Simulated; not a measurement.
# H4N2Si2: relaxing the atoms, batch in weak fields and harmonic vibrations, part 2 of 3

Aim: for H4N2Si2, 6 runs in a chain (relaxing the atoms, batch in weak fields and harmonic vibrations).

DFT wB97X-V, Gaussian basis cc-pV(T+d)Z, and further levels as typed in the inputs. The steps go on from the part before.

## 6. Relaxing the atoms: B2PLYP, Gaussian basis cc-pV(T+d)Z

input.yaml

```yaml
relax:
  f_tol: 0.001
  max_steps: 200
crystal:
  periodic: [false, false, false]
  atoms:
    - { symbol: Si, position_ang: [1.266243, -0.006118, -0.005282] }
    - { symbol: Si, position_ang: [-1.26073, 0.008654, -0.023015] }
    - { symbol: "N", position_ang: [0.017448, 1.192388, 0.00319] }
    - { symbol: "N", position_ang: [-0.002494, -1.185379, -0.020601] }
    - { symbol: H, position_ang: [2.046776, -0.003841, 1.211338] }
    - { symbol: H, position_ang: [2.039001, -0.001724, -1.208779] }
    - { symbol: H, position_ang: [-2.049578, 0.005828, 1.188994] }
    - { symbol: H, position_ang: [-2.038553, 0.009016, -1.194975] }
basis:
  gaussian: { orbitals: "cc-pV(T+d)Z.json" }
hamiltonian:
  xc: { name: B2PLYP }
```

Started as:

```bash
dft run input.yaml --threads 4 --pin off --max-ram 8192MiB --backend cpu --events-out ev --progress --plain --runs-dir out
```

What it wrote:

```text
Warning: RAYON_NUM_THREADS=4 ignored (pool sized by the plan → 4); use --threads N
The last accepted step is kept in <dir> (removed where the run ends without a failure and the disk answers)
Engine: dft, aarch64-unknown-linux-gnu
Functional definition: B2PLYP
  parameter a = 0.53
  parameter c = 0.27
  exchange = (1 - a)*b88_x + a*exact_x
  correlation = (1 - c)*lyp_c + c*(mp2_os + mp2_ss)
1350 factors; integrals over basis functions are off by at most 3.1e-4 eV
mean field evaluation 1: about -18770.0113 eV, gradient 6.9e1 eV
mean field evaluation 2: about -18770.2210 eV, gradient 6.9e1 eV
mean field evaluation 4: about -18783.1055 eV, gradient 1.9e1 eV
mean field evaluation 8: about -18784.1577 eV, gradient 6.5e-1 eV
mean field evaluation 16: about -18784.1714 eV, gradient 6.1e-3 eV
mean field evaluation 32: about -18783.5708 eV, gradient 8.0e0 eV
mean field -18784.17140056 eV, -690.3055666017 hartree, gradient 9.7e-6 eV, S^2 0.000000; 4 other end points of the search recorded, 0 dependent functions left out; unrestricted orbitals would lower it
12 core orbitals not correlated: weight in the atoms' cores, before any rotation towards them, 1.000 or more for the frozen orbitals, at most 0.000 for the correlated occupied ones
reference -18784.17156675 eV, -690.3055727093 hartree; 11, 11 occupied and 171, 171 virtual orbitals, 1350 factors
second order -22.96812074 eV of doubles, -0.00000000 eV of singles
the calculation of the forces begins
mean field evaluation 64: about -18783.9398 eV, gradient 1.1e0 eV
relax step   1: F+E_penalty+E_count = -18790.37279316 eV  Δ(F+E_penalty+E_count) = +0.000e0 eV  max|allowed force component| = 2.808e0 eV/Å  Δτ_max = 0.0000 Å  (140 SCF iters, accepted)
these checks for a lower state are left out or cut short: starts, cluster_reference, orbital_swaps, neighbouring_geometries, increment
1350 factors; integrals over basis functions are off by at most 3.3e-4 eV
mean field -18785.28683256 eV, -690.3465579717 hartree, gradient 2.2e-6 eV, S^2 0.000000; 0 other end points of the search recorded, 0 dependent functions left out; unrestricted orbitals would lower it
12 core orbitals not correlated: weight in the atoms' cores, before any rotation towards them, 1.000 or more for the frozen orbitals, at most 0.000 for the correlated occupied ones
reference -18785.28700015 eV, -690.3465641306 hartree; 11, 11 occupied and 171, 171 virtual orbitals, 1350 factors
second order -22.62270157 eV of doubles, -0.00000000 eV of singles
the calculation of the forces begins
relax step   2: F+E_penalty+E_count = -18791.39496198 eV  Δ(F+E_penalty+E_count) = -1.022e0 eV  max|allowed force component| = 1.833e0 eV/Å  Δτ_max = 0.1647 Å  (53 SCF iters, accepted)
these checks for a lower state are left out or cut short: starts, cluster_reference, orbital_swaps, neighbouring_geometries, increment
1350 factors; integrals over basis functions are off by at most 3.7e-4 eV
mean field -18785.57019788 eV, -690.3569714552 hartree, gradient 2.4e-6 eV, S^2 0.000000; 0 other end points of the search recorded, 0 dependent functions left out
12 core orbitals not correlated: weight in the atoms' cores, before any rotation towards them, 1.000 or more for the frozen orbitals, at most 0.000 for the correlated occupied ones
reference -18785.57036478 eV, -690.3569775889 hartree; 11, 11 occupied and 171, 171 virtual orbitals, 1350 factors
second order -22.34112935 eV of doubles, -0.00000000 eV of singles
the calculation of the forces begins
relax step   3: F+E_penalty+E_count = -18791.60230280 eV  Δ(F+E_penalty+E_count) = -2.073e-1 eV  max|allowed force component| = 8.938e-1 eV/Å  Δτ_max = 0.0881 Å  (60 SCF iters, accepted)
these checks for a lower state are left out or cut short: starts, cluster_reference, orbital_swaps, neighbouring_geometries, increment
1350 factors; integrals over basis functions are off by at most 3.8e-4 eV
mean field evaluation 96: about -18785.6803 eV, gradient 2.1e-6 eV
mean field -18785.68031402 eV, -690.3610181488 hartree, gradient 2.1e-6 eV, S^2 0.000000; 0 other end points of the search recorded, 0 dependent functions left out
12 core orbitals not correlated: weight in the atoms' cores, before any rotation towards them, 1.000 or more for the frozen orbitals, at most 0.000 for the correlated occupied ones
reference -18785.68048102 eV, -690.3610242861 hartree; 11, 11 occupied and 171, 171 virtual orbitals, 1350 factors
second order -22.12034257 eV of doubles, -0.00000000 eV of singles
the calculation of the forces begins
relax step   4: F+E_penalty+E_count = -18791.65280652 eV  Δ(F+E_penalty+E_count) = -5.050e-2 eV  max|allowed force component| = 3.301e-1 eV/Å  Δτ_max = 0.0841 Å  (57 SCF iters, accepted)
these checks for a lower state are left out or cut short: starts, cluster_reference, orbital_swaps, neighbouring_geometries, increment
1350 factors; integrals over basis functions are off by at most 4.2e-4 eV
mean field -18785.78520166 eV, -690.3648726986 hartree, gradient 2.2e-6 eV, S^2 0.000000; 0 other end points of the search recorded, 0 dependent functions left out
12 core orbitals not correlated: weight in the atoms' cores, before any rotation towards them, 1.000 or more for the frozen orbitals, at most 0.000 for the correlated occupied ones
reference -18785.78536913 eV, -690.3648788527 hartree; 11, 11 occupied and 171, 171 virtual orbitals, 1350 factors
second order -22.06038243 eV of doubles, -0.00000000 eV of singles
the calculation of the forces begins
relax step   5: F+E_penalty+E_count = -18791.74150492 eV  Δ(F+E_penalty+E_count) = -8.870e-2 eV  max|allowed force component| = 3.469e-1 eV/Å  Δτ_max = 0.2000 Å  (57 SCF iters, accepted)
these checks for a lower state are left out or cut short: starts, cluster_reference, orbital_swaps, neighbouring_geometries, increment
1350 factors; integrals over basis functions are off by at most 4.1e-4 eV
mean field -18785.86522162 eV, -690.3678133777 hartree, gradient 1.8e-6 eV, S^2 0.000000; 0 other end points of the search recorded, 0 dependent functions left out
12 core orbitals not correlated: weight in the atoms' cores, before any rotation towards them, 1.000 or more for the frozen orbitals, at most 0.000 for the correlated occupied ones
reference -18785.86538828 eV, -690.3678195025 hartree; 11, 11 occupied and 171, 171 virtual orbitals, 1350 factors
second order -22.01324747 eV of doubles, -0.00000000 eV of singles
the calculation of the forces begins
relax step   6: F+E_penalty+E_count = -18791.80879844 eV  Δ(F+E_penalty+E_count) = -6.729e-2 eV  max|allowed force component| = 6.179e-1 eV/Å  Δτ_max = 0.1149 Å  (56 SCF iters, accepted)
these checks for a lower state are left out or cut short: starts, cluster_reference, orbital_swaps, neighbouring_geometries, increment
1350 factors; integrals over basis functions are off by at most 4.3e-4 eV
mean field evaluation 128: about -18785.8828 eV, gradient 2.8e-6 eV
mean field -18785.88278112 eV, -690.3684586775 hartree, gradient 3.4e-6 eV, S^2 0.000000; 0 other end points of the search recorded, 0 dependent functions left out
12 core orbitals not correlated: weight in the atoms' cores, before any rotation towards them, 1.000 or more for the frozen orbitals, at most 0.000 for the correlated occupied ones
reference -18785.88294793 eV, -690.3684648075 hartree; 11, 11 occupied and 171, 171 virtual orbitals, 1350 factors
second order -22.26685095 eV of doubles, -0.00000000 eV of singles
the calculation of the forces begins
relax step   7: F+E_penalty+E_count = -18791.89483088 eV  Δ(F+E_penalty+E_count) = -8.603e-2 eV  max|allowed force component| = 1.819e-1 eV/Å  Δτ_max = 0.1966 Å  (56 SCF iters, accepted)
these checks for a lower state are left out or cut short: starts, cluster_reference, orbital_swaps, neighbouring_geometries, increment
1350 factors; integrals over basis functions are off by at most 4.4e-4 eV
mean field -18785.89717132 eV, -690.3689875074 hartree, gradient 2.5e-6 eV, S^2 0.000000; 0 other end points of the search recorded, 0 dependent functions left out
12 core orbitals not correlated: weight in the atoms' cores, before any rotation towards them, 1.000 or more for the frozen orbitals, at most 0.000 for the correlated occupied ones
reference -18785.89733810 eV, -690.3689936366 hartree; 11, 11 occupied and 171, 171 virtual orbitals, 1350 factors
second order -22.28511911 eV of doubles, -0.00000000 eV of singles
the calculation of the forces begins
relax step   8: F+E_penalty+E_count = -18791.91415347 eV  Δ(F+E_penalty+E_count) = -1.932e-2 eV  max|allowed force component| = 1.463e-1 eV/Å  Δτ_max = 0.1497 Å  (55 SCF iters, accepted)
these checks for a lower state are left out or cut short: starts, cluster_reference, orbital_swaps, neighbouring_geometries, increment
1350 factors; integrals over basis functions are off by at most 4.2e-4 eV
mean field -18785.91114262 eV, -690.3695009435 hartree, gradient 2.5e-6 eV, S^2 0.000000; 0 other end points of the search recorded, 0 dependent functions left out
12 core orbitals not correlated: weight in the atoms' cores, before any rotation towards them, 1.000 or more for the frozen orbitals, at most 0.000 for the correlated occupied ones
reference -18785.91130923 eV, -690.3695070663 hartree; 11, 11 occupied and 171, 171 virtual orbitals, 1350 factors
second order -22.24535706 eV of doubles, -0.00000000 eV of singles
the calculation of the forces begins
relax step   9: F+E_penalty+E_count = -18791.91738903 eV  Δ(F+E_penalty+E_count) = -3.236e-3 eV  max|allowed force component| = 1.258e-2 eV/Å  Δτ_max = 0.0164 Å  (56 SCF iters, accepted)
these checks for a lower state are left out or cut short: starts, cluster_reference, orbital_swaps, neighbouring_geometries, increment
1350 factors; integrals over basis functions are off by at most 4.2e-4 eV
mean field evaluation 160: about -18785.9121 eV, gradient 1.3e-4 eV
mean field -18785.91213188 eV, -690.3695372980 hartree, gradient 2.6e-6 eV, S^2 0.000000; 0 other end points of the search recorded, 0 dependent functions left out
12 core orbitals not correlated: weight in the atoms' cores, before any rotation towards them, 1.000 or more for the frozen orbitals, at most 0.000 for the correlated occupied ones
reference -18785.91229847 eV, -690.3695434202 hartree; 11, 11 occupied and 171, 171 virtual orbitals, 1350 factors
second order -22.24174978 eV of doubles, -0.00000000 eV of singles
the calculation of the forces begins
relax step  10: F+E_penalty+E_count = -18791.91740432 eV  Δ(F+E_penalty+E_count) = -1.529e-5 eV  max|allowed force component| = 2.191e-3 eV/Å  Δτ_max = 0.0019 Å  (54 SCF iters, accepted)
these checks for a lower state are left out or cut short: starts, cluster_reference, orbital_swaps, neighbouring_geometries, increment
1350 factors; integrals over basis functions are off by at most 4.2e-4 eV
mean field -18785.91223064 eV, -690.3695409274 hartree, gradient 2.6e-6 eV, S^2 0.000000; 0 other end points of the search recorded, 0 dependent functions left out
12 core orbitals not correlated: weight in the atoms' cores, before any rotation towards them, 1.000 or more for the frozen orbitals, at most 0.000 for the correlated occupied ones
reference -18785.91239724 eV, -690.3695470498 hartree; 11, 11 occupied and 171, 171 virtual orbitals, 1350 factors
second order -22.24138921 eV of doubles, -0.00000000 eV of singles
the calculation of the forces begins
relax step  11: F+E_penalty+E_count = -18791.91740573 eV  Δ(F+E_penalty+E_count) = -1.407e-6 eV  max|allowed force component| = 4.194e-4 eV/Å  Δτ_max = 0.0006 Å  (54 SCF iters, accepted)
1350 factors; integrals over basis functions are off by at most 4.2e-4 eV
mean field evaluation 192: about -18785.9122 eV, gradient 6.6e-2 eV
mean field -18785.91223064 eV, -690.3695409274 hartree, gradient 2.5e-6 eV, S^2 0.000000; 1 other end points of the search recorded, 0 dependent functions left out
12 core orbitals not correlated: weight in the atoms' cores, before any rotation towards them, 1.000 or more for the frozen orbitals, at most 0.000 for the correlated occupied ones
reference -18785.91239724 eV, -690.3695470498 hartree; 11, 11 occupied and 171, 171 virtual orbitals, 1350 factors
second order -22.24138921 eV of doubles, -0.00000000 eV of singles
the calculation of the forces begins
Total energy: -18791.91757233 eV, -690.5902331638 hartree
Atom 0 at     1.329500    -0.002461     0.008976 Å, force     0.000143    -0.000008     0.000385 eV/Å
Atom 1 at    -1.325012     0.007074     0.004283 Å, force    -0.000187     0.000018     0.000419 eV/Å
Atom 2 at     0.004480     0.931890     0.630838 Å, force     0.000004     0.000117    -0.000065 eV/Å
Atom 3 at    -0.002203    -0.931755     0.624105 Å, force    -0.000023    -0.000119    -0.000046 eV/Å
Atom 4 at     2.574042    -0.009742     0.788292 Å, force    -0.000055     0.000005    -0.000125 eV/Å
Atom 5 at     1.610096     0.001764    -1.439577 Å, force    -0.000000     0.000003    -0.000233 eV/Å
Atom 6 at    -2.572318     0.008764     0.779203 Å, force     0.000068    -0.000018    -0.000127 eV/Å
Atom 7 at    -1.600472     0.013290    -1.445250 Å, force     0.000051     0.000003    -0.000210 eV/Å
Dipole moment:     0.000681     0.001368    -0.379371 e Å
```

Run time: 3.1 min. Hardware: 4 threads of Arm Neoverse N1, shared host; peak memory 0.69 GiB.

Relaxation path:

```
step  E - E(step 1) (eV)  largest force component (eV/Å)
   1              0.0000                          2.8082
   2             -1.0222                          1.8333
   3             -1.2295                          0.8938
   4             -1.2800                          0.3301
   5             -1.3687                          0.3469
   6             -1.4360                          0.6179
   7             -1.5220                          0.1819
   8             -1.5414                          0.1463
   9             -1.5446                          0.0126
  10             -1.5446                          0.0022
  11             -1.5446                          0.0004
```

Step 1 is the start.

Before: Bond lengths: Si1–N3 1.731 Å, Si2–N3 1.742 Å, Si1–N4 1.732 Å, Si2–N4 1.735 Å, Si1–H5 1.445 Å, Si1–H6 1.430 Å, Si2–H7 1.446 Å, Si2–H8 1.407 Å. Angles: N3–Si2–N4 86.3°, N3–Si2–H7 112.9°, N3–Si2–H8 114.7°, N4–Si2–H7 113.2°, N4–Si2–H8 113.7°, H7–Si2–H8 113.4°, N3–Si1–N4 86.7°, N3–Si1–H5 112.6°, N3–Si1–H6 113.1°, N4–Si1–H5 113.8°, N4–Si1–H6 113.0°, H5–Si1–H6 114.6°, Si1–N3–Si2 93.4°, Si1–N4–Si2 93.6°.

After: Bond lengths: Si1–N3 1.736 Å, Si2–N3 1.736 Å, Si1–N4 1.736 Å, Si2–N4 1.736 Å, Si1–H5 1.468 Å, Si1–H6 1.475 Å, Si2–H7 1.468 Å, Si2–H8 1.475 Å. Angles: N3–Si2–N4 64.9°, N3–Si2–H7 117.3°, N3–Si2–H8 119.7°, N4–Si2–H7 117.3°, N4–Si2–H8 119.7°, H7–Si2–H8 111.1°, N3–Si1–N4 64.9°, N3–Si1–H5 117.3°, N3–Si1–H6 119.7°, N4–Si1–H5 117.3°, N4–Si1–H6 119.7°, H5–Si1–H6 111.1°, Si1–N3–Si2 99.7°, Si1–N4–Si2 99.7°.

(Part 2 of 3 ends here.)
